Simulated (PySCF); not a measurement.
# C₅H₇B: core binding energies at several levels of theory, part 2 of 4

PySCF 2.14.0. Atoms count from 0. Earlier steps stand in the parts before.

### Step 4. Core-electron binding energies: PBE0, X2C

Job settings and geometry (Å):

```
{"job": {"kind": "xps", "xc": "PBE0"}, "charge": 0, "multiplicity": 1}
B      2.093112    -0.901690     0.666876
C      1.216584     0.144357    -0.075002
C      1.843922     1.143556    -0.746364
C     -0.210377     0.050597    -0.045300
C     -1.419407    -0.065648     0.005590
C     -2.864234    -0.198797     0.067490
H      1.599913    -1.818600     1.277717
H      3.296034    -0.781797     0.621274
H      2.935719     1.197888    -0.755883
H      1.294379     1.916784    -1.293868
H     -3.351701     0.311836    -0.777793
H     -3.260650     0.240427     0.997034
H     -3.168000    -1.257304     0.044992
```

With the program's defaults for keys left out, this is: delta-SCF UKS PBE0, pcX-2 on the ionised atom, pcseg-1 elsewhere, spin-free X2C.

The log of the run:

```text
ground state, core basis on atom 0 (B), 150 functions
  cycle   1  E = -219.22881473  |g| = 2.95e-01
  cycle   2  E = -219.23006732  |g| = 2.87e-01
  cycle   3  E = -219.25263912  |g| = 1.10e-01
  cycle   4  E = -219.25569800  |g| = 2.91e-02
  cycle   5  E = -219.25588162  |g| = 1.23e-02
  cycle   6  E = -219.25591643  |g| = 4.67e-03
  cycle   7  E = -219.25592305  |g| = 7.29e-04
  cycle   8  E = -219.25592237  |g| = 9.18e-05
  E(ground) = -219.25595856 Eh
hole in B 1s of atom 0
  cycle   1  E = -211.65335520  |g| = 1.16e+00
  cycle   2  E = -210.21380946  |g| = 1.78e+00
  cycle   3  E = -211.89395638  |g| = 5.14e-01
  cycle   4  E = -212.05097863  |g| = 2.41e-01
  cycle   5  E = -212.07281774  |g| = 1.57e-01
  cycle   6  E = -212.08598366  |g| = 4.25e-02
  cycle   7  E = -212.08834028  |g| = 3.20e-02
  cycle   8  E = -212.09018800  |g| = 2.54e-02
  cycle   9  E = -212.09156962  |g| = 1.27e-02
  cycle  10  E = -212.09173219  |g| = 3.51e-03
  cycle  11  E = -212.09174711  |g| = 1.51e-03
  cycle  12  E = -212.09174871  |g| = 8.16e-04
  cycle  13  E = -212.09174982  |g| = 4.15e-04
  E(ion) = -212.09179896 Eh   <S^2> = 1.3274   hole on atom = 1.000   binding energy = 194.947 eV
ground state, core basis on atom 1 (C), 150 functions
  cycle   1  E = -219.26513257  |g| = 5.90e-02
  cycle   2  E = -219.26502368  |g| = 2.63e-02
  cycle   3  E = -219.26482120  |g| = 3.86e-02
  cycle   4  E = -219.26519440  |g| = 5.23e-03
  cycle   5  E = -219.26520115  |g| = 6.49e-04
  cycle   6  E = -219.26520075  |g| = 1.63e-04
  E(ground) = -219.26532031 Eh
hole in C 1s of atom 1
  cycle   1  E = -208.02432091  |g| = 1.52e+00
  cycle   2  E = -207.35994849  |g| = 1.80e+00
  cycle   3  E = -208.46879931  |g| = 5.09e-01
  cycle   4  E = -208.53067639  |g| = 3.52e-01
  cycle   5  E = -208.59101015  |g| = 7.04e-02
  cycle   6  E = -208.59303111  |g| = 2.81e-02
  cycle   7  E = -208.59351929  |g| = 8.30e-03
  cycle   8  E = -208.59360820  |g| = 4.02e-03
  cycle   9  E = -208.59369038  |g| = 2.70e-03
  cycle  10  E = -208.59376039  |g| = 1.67e-03
  cycle  11  E = -208.59377730  |g| = 7.56e-04
  cycle  12  E = -208.59377954  |g| = 2.52e-04
  E(ion) = -208.59392020 Eh   <S^2> = 0.8044   hole on atom = 1.000   binding energy = 290.384 eV
ground state, core basis on atom 2 (C), 150 functions
  cycle   1  E = -219.26384719  |g| = 6.07e-02
  cycle   2  E = -219.26360691  |g| = 3.63e-02
  cycle   3  E = -219.26362064  |g| = 3.52e-02
  cycle   4  E = -219.26395586  |g| = 2.99e-03
  cycle   5  E = -219.26395749  |g| = 8.42e-04
  cycle   6  E = -219.26395812  |g| = 1.30e-04
  E(ground) = -219.26398835 Eh
hole in C 1s of atom 2
  cycle   1  E = -208.01258433  |g| = 1.51e+00
  cycle   2  E = -207.03116605  |g| = 1.93e+00
  cycle   3  E = -208.44346362  |g| = 5.30e-01
  cycle   4  E = -208.49701191  |g| = 4.33e-01
  cycle   5  E = -208.60312827  |g| = 1.14e-01
  cycle   6  E = -208.60901892  |g| = 3.45e-02
  cycle   7  E = -208.60973403  |g| = 8.11e-03
  cycle   8  E = -208.60980876  |g| = 4.10e-03
  cycle   9  E = -208.60985546  |g| = 2.73e-03
  cycle  10  E = -208.60989534  |g| = 1.32e-03
  cycle  11  E = -208.60990230  |g| = 6.87e-04
  cycle  12  E = -208.60990347  |g| = 2.26e-04
  E(ion) = -208.60996467 Eh   <S^2> = 0.8077   hole on atom = 1.000   binding energy = 289.911 eV
ground state, core basis on atom 3 (C), 150 functions
  cycle   1  E = -219.26807225  |g| = 6.10e-02
  cycle   2  E = -219.26784301  |g| = 3.69e-02
  cycle   3  E = -219.26781822  |g| = 3.85e-02
  cycle   4  E = -219.26818914  |g| = 6.51e-03
  cycle   5  E = -219.26820037  |g| = 1.39e-03
  cycle   6  E = -219.26820003  |g| = 9.17e-05
  E(ground) = -219.26839868 Eh
hole in C 1s of atom 3
  cycle   1  E = -208.05270747  |g| = 1.52e+00
  cycle   2  E = -207.20743582  |g| = 1.90e+00
  cycle   3  E = -208.50307967  |g| = 5.75e-01
  cycle   4  E = -208.59694014  |g| = 2.29e-01
  cycle   5  E = -208.61902727  |g| = 9.31e-02
  cycle   6  E = -208.62307245  |g| = 2.05e-02
  cycle   7  E = -208.62329740  |g| = 1.14e-02
  cycle   8  E = -208.62341936  |g| = 6.52e-03
  cycle   9  E = -208.62347364  |g| = 3.48e-03
  cycle  10  E = -208.62352591  |g| = 1.74e-03
  cycle  11  E = -208.62353470  |g| = 5.94e-04
  cycle  12  E = -208.62353548  |g| = 2.93e-04
  E(ion) = -208.62374235 Eh   <S^2> = 0.7982   hole on atom = 1.000   binding energy = 289.656 eV
ground state, core basis on atom 4 (C), 150 functions
  cycle   1  E = -219.26803085  |g| = 6.28e-02
  cycle   2  E = -219.26741292  |g| = 5.56e-02
  cycle   3  E = -219.26768377  |g| = 4.46e-02
  cycle   4  E = -219.26818398  |g| = 1.27e-03
  cycle   5  E = -219.26818500  |g| = 2.33e-04
  E(ground) = -219.26832014 Eh
hole in C 1s of atom 4
  cycle   1  E = -208.04554617  |g| = 1.52e+00
  cycle   2  E = -207.03355789  |g| = 1.97e+00
  cycle   3  E = -208.47693968  |g| = 5.37e-01
  cycle   4  E = -208.58220456  |g| = 2.82e-01
  cycle   5  E = -208.62064779  |g| = 7.86e-02
  cycle   6  E = -208.62394372  |g| = 2.86e-02
  cycle   7  E = -208.62438929  |g| = 8.96e-03
  cycle   8  E = -208.62449423  |g| = 5.90e-03
  cycle   9  E = -208.62456328  |g| = 3.19e-03
  cycle  10  E = -208.62461075  |g| = 1.50e-03
  cycle  11  E = -208.62461581  |g| = 3.76e-04
  E(ion) = -208.62471761 Eh   <S^2> = 0.8015   hole on atom = 1.000   binding energy = 289.627 eV
ground state, core basis on atom 5 (C), 150 functions
  cycle   1  E = -219.26280017  |g| = 5.83e-02
  cycle   2  E = -219.26275948  |g| = 1.87e-02
  cycle   3  E = -219.26265319  |g| = 2.75e-02
  cycle   4  E = -219.26283474  |g| = 5.88e-03
  cycle   5  E = -219.26284290  |g| = 2.08e-04
  E(ground) = -219.26284563 Eh
hole in C 1s of atom 5
  cycle   1  E = -208.01940335  |g| = 1.51e+00
  cycle   2  E = -207.65494495  |g| = 1.56e+00
  cycle   3  E = -208.45938082  |g| = 4.69e-01
  cycle   4  E = -208.50073293  |g| = 3.64e-01
  cycle   5  E = -208.56728561  |g| = 3.15e-02
  cycle   6  E = -208.56764215  |g| = 1.61e-02
  cycle   7  E = -208.56777390  |g| = 5.08e-03
  cycle   8  E = -208.56779077  |g| = 1.81e-03
  cycle   9  E = -208.56779468  |g| = 7.73e-04
  cycle  10  E = -208.56779509  |g| = 3.97e-04
  E(ion) = -208.56775301 Eh   <S^2> = 0.7624   hole on atom = 1.000   binding energy = 291.028 eV
```

Run time: 43 s. Hardware: 1 thread of Arm Neoverse V1, shared host; peak memory 0.57 GiB.

The holes in one table. −ε is the ground-state orbital energy:

```tsv
hole	stands for	environment	ΔSCF (eV)	−ε (eV)	⟨S²⟩
B1s on B0	B0	boron bonded to C, 2 H	194.95 (doubtful)	184.8	1.327
C1s on C1	C1	fully substituted alkene carbon	290.38	278.9	0.804
C1s on C2	C2	terminal =CH2 carbon	289.91	279.2	0.808
C1s on C3	C3	alkyne carbon	289.66	278.2	0.798
C1s on C4	C4	alkyne carbon	289.63	278.4	0.801
C1s on C5	C5	propargylic methyl carbon	291.03	279.0	0.762
```

Doubtful: the ion did not converge, its hole moved, or its ⟨S²⟩ is well above 0.75.

### Step 5. Core-electron binding energies: PBE, X2C

Settings changed since step 4:

```diff
@@ -1,2 +1,2 @@
-{"job": {"kind": "xps", "xc": "PBE0"}, "charge": 0, "multiplicity": 1}
+{"job": {"kind": "xps", "xc": "PBE"}, "charge": 0, "multiplicity": 1}
 B      2.093112    -0.901690     0.666876
```

Method: delta-SCF UKS PBE, pcX-2 on the ionised atom, pcseg-1 elsewhere, spin-free X2C.

The log of the run:

```text
ground state, core basis on atom 0 (B), 150 functions
  cycle   1  E = -219.16973607  |g| = 4.39e-01
  cycle   2  E = -219.11009313  |g| = 6.03e-01
  cycle   3  E = -219.20884647  |g| = 2.67e-01
  cycle   4  E = -219.23072509  |g| = 4.95e-02
  cycle   5  E = -219.23126923  |g| = 2.67e-02
  cycle   6  E = -219.23140842  |g| = 1.51e-02
  cycle   7  E = -219.23146803  |g| = 2.79e-03
  cycle   8  E = -219.23147136  |g| = 4.36e-04
  E(ground) = -219.23150631 Eh
hole in B 1s of atom 0
  cycle   1  E = -211.64074584  |g| = 1.16e+00
  cycle   2  E = -209.53782825  |g| = 2.12e+00
  cycle   3  E = -211.84531672  |g| = 5.80e-01
  cycle   4  E = -211.28655406  |g| = 8.92e-01
  cycle   5  E = -212.00967723  |g| = 3.17e-01
  cycle   6  E = -212.03972762  |g| = 2.30e-01
  cycle   7  E = -212.04971740  |g| = 2.01e-01
  cycle   8  E = -212.07818189  |g| = 8.97e-02
  cycle   9  E = -212.08034022  |g| = 7.54e-02
  cycle  10  E = -212.08420029  |g| = 3.30e-02
  cycle  11  E = -212.08491707  |g| = 1.55e-02
  cycle  12  E = -212.08510192  |g| = 2.33e-03
  cycle  13  E = -212.08510567  |g| = 5.85e-04
  cycle  14  E = -212.08510628  |g| = 2.97e-04
  E(ion) = -212.08515999 Eh   <S^2> = 1.2726   hole on atom = 1.000   binding energy = 194.462 eV
ground state, core basis on atom 1 (C), 150 functions
  cycle   1  E = -219.23981214  |g| = 7.37e-02
  cycle   2  E = -219.23929315  |g| = 4.85e-02
  cycle   3  E = -219.23818696  |g| = 8.12e-02
  cycle   4  E = -219.23986093  |g| = 1.51e-02
  cycle   5  E = -219.23991266  |g| = 4.03e-03
  cycle   6  E = -219.23991766  |g| = 5.81e-04
  cycle   7  E = -219.23991844  |g| = 1.40e-04
  E(ground) = -219.24006736 Eh
hole in C 1s of atom 1
  cycle   1  E = -208.01199922  |g| = 1.53e+00
  cycle   2  E = -205.88410816  |g| = 2.46e+00
  cycle   3  E = -208.08547596  |g| = 8.90e-01
  cycle   4  E = -208.25655494  |g| = 7.36e-01
  cycle   5  E = -208.56264085  |g| = 1.81e-01
  cycle   6  E = -208.56198754  |g| = 1.82e-01
  cycle   7  E = -208.58209989  |g| = 4.26e-02
  cycle   8  E = -208.58297672  |g| = 1.43e-02
  cycle   9  E = -208.58309382  |g| = 2.77e-03
  cycle  10  E = -208.58310306  |g| = 1.69e-03
  cycle  11  E = -208.58310932  |g| = 7.85e-04
  cycle  12  E = -208.58311137  |g| = 4.64e-04
  E(ion) = -208.58328836 Eh   <S^2> = 0.7748   hole on atom = 1.000   binding energy = 289.986 eV
ground state, core basis on atom 2 (C), 150 functions
  cycle   1  E = -219.23887801  |g| = 7.60e-02
  cycle   2  E = -219.23742433  |g| = 7.41e-02
  cycle   3  E = -219.23703352  |g| = 8.08e-02
  cycle   4  E = -219.23901116  |g| = 1.41e-02
  cycle   5  E = -219.23906178  |g| = 3.90e-03
  cycle   6  E = -219.23906626  |g| = 5.68e-04
  cycle   7  E = -219.23906709  |g| = 2.15e-04
  E(ground) = -219.23909326 Eh
hole in C 1s of atom 2
  cycle   1  E = -208.00411354  |g| = 1.52e+00
  cycle   2  E = -206.12452718  |g| = 2.37e+00
  cycle   3  E = -208.28392275  |g| = 7.26e-01
  cycle   4  E = -208.23482720  |g| = 7.47e-01
  cycle   5  E = -208.58314223  |g| = 1.79e-01
  cycle   6  E = -208.59445086  |g| = 1.12e-01
  cycle   7  E = -208.60112629  |g| = 1.91e-02
  cycle   8  E = -208.60135048  |g| = 4.95e-03
  cycle   9  E = -208.60136226  |g| = 1.93e-03
  cycle  10  E = -208.60136488  |g| = 8.78e-04
  cycle  11  E = -208.60136627  |g| = 4.49e-04
  E(ion) = -208.60143053 Eh   <S^2> = 0.7828   hole on atom = 1.000   binding energy = 289.466 eV
ground state, core basis on atom 3 (C), 150 functions
  cycle   1  E = -219.24259270  |g| = 7.56e-02
  cycle   2  E = -219.24153881  |g| = 6.76e-02
  cycle   3  E = -219.24102191  |g| = 8.08e-02
  cycle   4  E = -219.24271493  |g| = 1.34e-02
  cycle   5  E = -219.24276006  |g| = 4.72e-03
  cycle   6  E = -219.24276658  |g| = 4.67e-04
  E(ground) = -219.24301241 Eh
hole in C 1s of atom 3
  cycle   1  E = -208.04065126  |g| = 1.53e+00
  cycle   2  E = -206.30167896  |g| = 2.37e+00
  cycle   3  E = -208.32011196  |g| = 7.72e-01
  cycle   4  E = -208.45459191  |g| = 5.49e-01
  cycle   5  E = -208.59683985  |g| = 1.71e-01
  cycle   6  E = -208.61219012  |g| = 4.87e-02
  cycle   7  E = -208.61292185  |g| = 3.12e-02
  cycle   8  E = -208.61346581  |g| = 8.43e-03
  cycle   9  E = -208.61351419  |g| = 1.50e-03
  cycle  10  E = -208.61351760  |g| = 1.06e-03
  cycle  11  E = -208.61351980  |g| = 2.50e-04
  E(ion) = -208.61377474 Eh   <S^2> = 0.7771   hole on atom = 1.000   binding energy = 289.236 eV
ground state, core basis on atom 4 (C), 150 functions
  cycle   1  E = -219.24244656  |g| = 7.81e-02
  cycle   2  E = -219.24005153  |g| = 1.00e-01
  cycle   3  E = -219.24078718  |g| = 8.40e-02
  cycle   4  E = -219.24265114  |g| = 9.20e-03
  cycle   5  E = -219.24267334  |g| = 2.74e-03
  cycle   6  E = -219.24267628  |g| = 4.73e-04
  E(ground) = -219.24284029 Eh
hole in C 1s of atom 4
  cycle   1  E = -208.03313770  |g| = 1.53e+00
  cycle   2  E = -205.52230958  |g| = 2.60e+00
  cycle   3  E = -208.38679076  |g| = 5.95e-01
  cycle   4  E = -208.43558703  |g| = 5.30e-01
  cycle   5  E = -208.58721099  |g| = 2.20e-01
  cycle   6  E = -208.60677989  |g| = 1.07e-01
  cycle   7  E = -208.61289359  |g| = 2.91e-02
  cycle   8  E = -208.61330482  |g| = 1.29e-02
  cycle   9  E = -208.61338420  |g| = 4.68e-03
  cycle  10  E = -208.61339707  |g| = 1.07e-03
  cycle  11  E = -208.61339952  |g| = 4.81e-04
  E(ion) = -208.61352343 Eh   <S^2> = 0.7799   hole on atom = 1.000   binding energy = 289.238 eV
ground state, core basis on atom 5 (C), 150 functions
  cycle   1  E = -219.23776991  |g| = 7.24e-02
  cycle   2  E = -219.23766813  |g| = 2.50e-02
  cycle   3  E = -219.23718933  |g| = 4.99e-02
  cycle   4  E = -219.23776057  |g| = 1.45e-02
  cycle   5  E = -219.23781718  |g| = 1.90e-03
  cycle   6  E = -219.23781739  |g| = 3.87e-04
  E(ground) = -219.23781097 Eh
hole in C 1s of atom 5
  cycle   1  E = -208.00559515  |g| = 1.52e+00
  cycle   2  E = -205.47804899  |g| = 2.51e+00
  cycle   3  E = -207.89766200  |g| = 9.82e-01
  cycle   4  E = -208.26291017  |g| = 7.43e-01
  cycle   5  E = -208.54215273  |g| = 1.48e-01
  cycle   6  E = -208.54970060  |g| = 1.06e-01
  cycle   7  E = -208.55556528  |g| = 4.31e-02
  cycle   8  E = -208.55638238  |g| = 1.77e-02
  cycle   9  E = -208.55656076  |g| = 4.63e-03
  cycle  10  E = -208.55657302  |g| = 1.08e-03
  cycle  11  E = -208.55657305  |g| = 5.10e-04
  cycle  12  E = -208.55657360  |g| = 1.76e-04
  E(ion) = -208.55651061 Eh   <S^2> = 0.7600   hole on atom = 1.000   binding energy = 290.653 eV
```

Wall time 23 s (1 thread of Arm Neoverse V1, shared host); peak memory 0.57 GiB.

The holes in one table. −ε is the ground-state orbital energy:

```tsv
hole	stands for	environment	ΔSCF (eV)	−ε (eV)	⟨S²⟩
B1s on B0	B0	boron bonded to C, 2 H	194.46 (doubtful)	177.2	1.273
C1s on C1	C1	fully substituted alkene carbon	289.99	269.6	0.775
C1s on C2	C2	terminal =CH2 carbon	289.47	269.8	0.783
C1s on C3	C3	alkyne carbon	289.24	268.9	0.777
C1s on C4	C4	alkyne carbon	289.24	269.1	0.780
C1s on C5	C5	propargylic methyl carbon	290.65	269.8	0.760
```

Doubtful: the ion did not converge, its hole moved, or its ⟨S²⟩ is well above 0.75.

[end of part 2 of 4]
